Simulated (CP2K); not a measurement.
# PM6 run of C2H5AlN2 (SMILES C#[C][Al]([NH2])[NH2])

Aim: the energy change on altering one bond length of C2H5AlN2 at PM6, from 2 runs. 

The results are computed with CP2K 2026.2.

6 further runs of the same task are left out: 5 that didn't finish, 1 set aside as unsound or not needed. Runs told in other sessions of the task aren't counted.

**1. The molecule**

The species is C2H5AlN2 (10 atoms), meant as a singlet with charge 0. As SMILES, `C#[C][Al]([NH2])[NH2]`. The coordinates come from a PBE0-D4/def2-TZVP relaxation.

Bond lengths: C1–C2 1.210 Å, C2–Al3 1.908 Å, Al3–N4 1.763 Å, Al3–N5 1.763 Å, C1–H6 1.067 Å, N4–H7 1.006 Å, N4–H8 1.006 Å, N5–H9 1.006 Å, N5–H10 1.006 Å. Some angles: C1–C2–Al3 180.0°, C2–Al3–N4 118.9°, C2–Al3–N5 118.9°, N4–Al3–N5 122.2°, C2–C1–H6 180.0°, Al3–N4–H7 126.4°, Al3–N4–H8 123.3°, Al3–N5–H9 123.3°, Al3–N5–H10 126.4°, H7–N4–H8 110.4°.

**2. The energy at PM6**

qs.inp

```
&FORCE_EVAL
    METHOD QUICKSTEP
    &DFT
        CHARGE 0
        MULTIPLICITY 1
        &QS
            METHOD PM6
            EPS_DEFAULT 1.0E-10
            &SE
                &COULOMB
                    CUTOFF [angstrom] 50
                    RC_RANGE [angstrom] 0
                &END COULOMB
                &EXCHANGE
                    CUTOFF [angstrom] 50
                    RC_RANGE [angstrom] 0
                &END EXCHANGE
            &END SE
        &END QS
        &POISSON
            PERIODIC NONE
            POISSON_SOLVER ANALYTIC
        &END POISSON
        &SCF
            SCF_GUESS ATOMIC
            EPS_SCF 1.0E-07
            MAX_SCF 150
            ADDED_MOS 4
            &DIAGONALIZATION
                ALGORITHM STANDARD
            &END DIAGONALIZATION
            &MIXING
                METHOD DIRECT_P_MIXING
                ALPHA 0.4
            &END MIXING
        &END SCF
        &PRINT
            &MOMENTS
                PERIODIC F
                REFERENCE COM
                MAX_MOMENT 1
            &END MOMENTS
            &MO ON
                ENERGIES T
                OCCUPATION_NUMBERS T
                NDIGITS 6
                &EACH
                    QS_SCF 0
                &END EACH
                ADD_LAST NUMERIC
            &END MO
            &HIRSHFELD OFF
            &END HIRSHFELD
        &END PRINT
    &END DFT
    &SUBSYS
        &CELL
            ABC [angstrom] 21.9 20.3 18
            PERIODIC NONE
        &END CELL
        &COORD
            C      8.902600    11.675150     9.664150
            C      9.924800    11.147650     9.288650
            Al    11.536400    10.316050     8.696650
            N     11.518300     8.592950     8.323850
            N     12.993100    11.296950     8.540950
            H      8.001600    12.140050     9.995050
            H     12.298100     8.043250     8.004950
            H     10.695900     8.018850     8.407150
            H     13.020700    12.281150     8.749550
            H     13.898400    10.977450     8.240550
        &END COORD
    &END SUBSYS
&END FORCE_EVAL

&GLOBAL
    PROJECT qs
    RUN_TYPE ENERGY
    PRINT_LEVEL MEDIUM
&END GLOBAL
```

On the command line:

```console
$ OMP_NUM_THREADS=1 cp2k.psmp -i qs.inp > qs.out 2>&1
```

The log of the run:

```text
CP2K| version string:                                       CP2K version 2026.2
[...]
 GLOBAL| Method name                                                        CP2K
[...]
 GLOBAL| Run type                                                         ENERGY
[...]
                             - Atoms:                                         10
[...]
                             - Spherical basis functions:                     30
[...]
 Number of electrons:                                                         26
[...]
     1 P_Mix/Diag. 0.40E+00    0.0     0.84180802       -18.8818420904 -1.89E+01
[...]
    17 DIIS/Diag.  0.21E-06    0.0     0.00000009       -26.5328824521 -2.20E-13
  *** SCF run converged in    17 steps ***
  Core-core repulsion energy [eV]:                           1491.26731745307598
  Core Hamiltonian energy [eV]:                             -1197.04490735329296
  Two-electron integral energy [eV]:                        -2032.43771864726750
  Electronic energy [eV]:                                   -2213.26376667692648
  Total energy [eV]:                                         -721.99644922385096
  Atomic reference energy [eV]:                               723.96792742755031
  Heat of formation [kcal/mol]:                                45.46337101801090
[...]
 SE_DIPOLE| Moment [Debye]         -1.34924213       0.69619413       0.49646788
 SE_DIPOLE| Derivative [a.u.]       0.00000000       0.00000000       0.00000000
 ENERGY| Total FORCE_EVAL ( QS ) energy [hartree]            -26.532882452058516
[...]
```

It took 0.22 s on 1 thread of Arm Neoverse V2, shared host.

**3. The distorted shape**

mol.inp

```
&GLOBAL
  PROJECT mol
  RUN_TYPE ENERGY
  PRINT_LEVEL MEDIUM
&END GLOBAL

&FORCE_EVAL
  METHOD QUICKSTEP
  &DFT
    CHARGE 0
    MULTIPLICITY 1
    &QS
      METHOD PM6
      EPS_DEFAULT 1.0E-10
      &SE
        &COULOMB
          CUTOFF [angstrom] 50
          RC_RANGE [angstrom] 0
        &END COULOMB
        &EXCHANGE
          CUTOFF [angstrom] 50
          RC_RANGE [angstrom] 0
        &END EXCHANGE
      &END SE
    &END QS
    &POISSON
      PERIODIC NONE
      POISSON_SOLVER ANALYTIC
    &END POISSON
    &SCF
      SCF_GUESS ATOMIC
      EPS_SCF 1.0E-07
      MAX_SCF 150
      ADDED_MOS 4
      &DIAGONALIZATION
        ALGORITHM STANDARD
      &END DIAGONALIZATION
      &MIXING
        METHOD DIRECT_P_MIXING
        ALPHA 0.4
      &END MIXING
    &END SCF
    &PRINT
      &MOMENTS
        PERIODIC F
        REFERENCE COM
        MAX_MOMENT 1
      &END MOMENTS
      &MO ON
        ENERGIES T
        OCCUPATION_NUMBERS T
        NDIGITS 6
        &EACH
          QS_SCF 0
        &END EACH
        ADD_LAST NUMERIC
      &END MO
      &HIRSHFELD OFF
      &END HIRSHFELD
    &END PRINT
  &END DFT
  &SUBSYS
    &CELL
      ABC [angstrom] 21.9 20.9 18.4
      PERIODIC NONE
    &END CELL
    &COORD
      C      8.902600    12.292767    10.055488
      C      9.924800    11.765267     9.679988
      Al    11.536400    10.933667     9.087988
      N     11.518300     9.210567     8.715188
      N     12.993100    11.914567     8.932288
      H      8.001600    12.757667    10.386388
      H     13.233851     8.001233     8.013612
      H     10.695900     8.636467     8.798488
      H     13.020700    12.898767     9.140888
      H     13.898400    11.595067     8.631888
    &END COORD
  &END SUBSYS
&END FORCE_EVAL
```

On the command line:

```console
$ OMP_NUM_THREADS=1 cp2k.psmp -i mol.inp > mol.out 2>&1
```

The log of the run:

```text
CP2K| version string:                                       CP2K version 2026.2
[...]
 GLOBAL| Method name                                                        CP2K
[...]
 GLOBAL| Run type                                                         ENERGY
[...]
                             - Atoms:                                         10
[...]
                             - Spherical basis functions:                     30
[...]
 Number of electrons:                                                         26
[...]
     1 P_Mix/Diag. 0.40E+00    0.0     0.93615791       -19.1358551042 -1.91E+01
[...]
    54 DIIS/Diag.  0.58E-07    0.0     0.00000010       -26.3031902523 -2.84E-14
  *** SCF run converged in    54 steps ***
  Core-core repulsion energy [eV]:                           1449.77211275113882
  Core Hamiltonian energy [eV]:                             -1190.18674451683637
  Two-electron integral energy [eV]:                        -1950.66314968540087
  Electronic energy [eV]:                                   -2165.51831935953669
  Total energy [eV]:                                         -715.74620660839798
  Atomic reference energy [eV]:                               723.96792742755031
  Heat of formation [kcal/mol]:                               189.59740123234960
[...]
 SE_DIPOLE| Moment [Debye]         -3.54545255       2.73573584       1.50235719
 SE_DIPOLE| Derivative [a.u.]       0.00000000       0.00000000       0.00000000
 ENERGY| Total FORCE_EVAL ( QS ) energy [hartree]            -26.303190252337956
[...]
```

Wall time 0.28 s (1 thread of Arm Neoverse V2, shared host).

**4. Outcome**

At PM6:

| quantity | value |
| --- | --- |
| first shape: total energy | -26.53288 Eh |
| first shape: dipole moment | 1.60 D |
| first shape: HOMO energy | -8.98 eV |
| first shape: LUMO energy | 1.95 eV |
| first shape: HOMO–LUMO gap | 10.93 eV |
| first shape: heat of formation | 45.5 kcal/mol |
| distorted shape: total energy | -26.30319 Eh |
| distorted shape: dipole moment | 4.72 D |
| distorted shape: HOMO energy | -8.20 eV |
| distorted shape: LUMO energy | -1.75 eV |
| distorted shape: HOMO–LUMO gap | 6.45 eV |
| distorted shape: heat of formation | 189.6 kcal/mol |
| energy change with the N4–H7 bond stretched from 1.006 to 2.213 Å | 6.250 eV |

With the N4–H7 bond stretched from 1.006 to 2.213 Å the energy rises by 6.25 eV (603 kJ/mol). The first shape isn't relaxed at this level, so the change isn't measured from a minimum. A restricted reference can't describe the breaking bond well at this length.
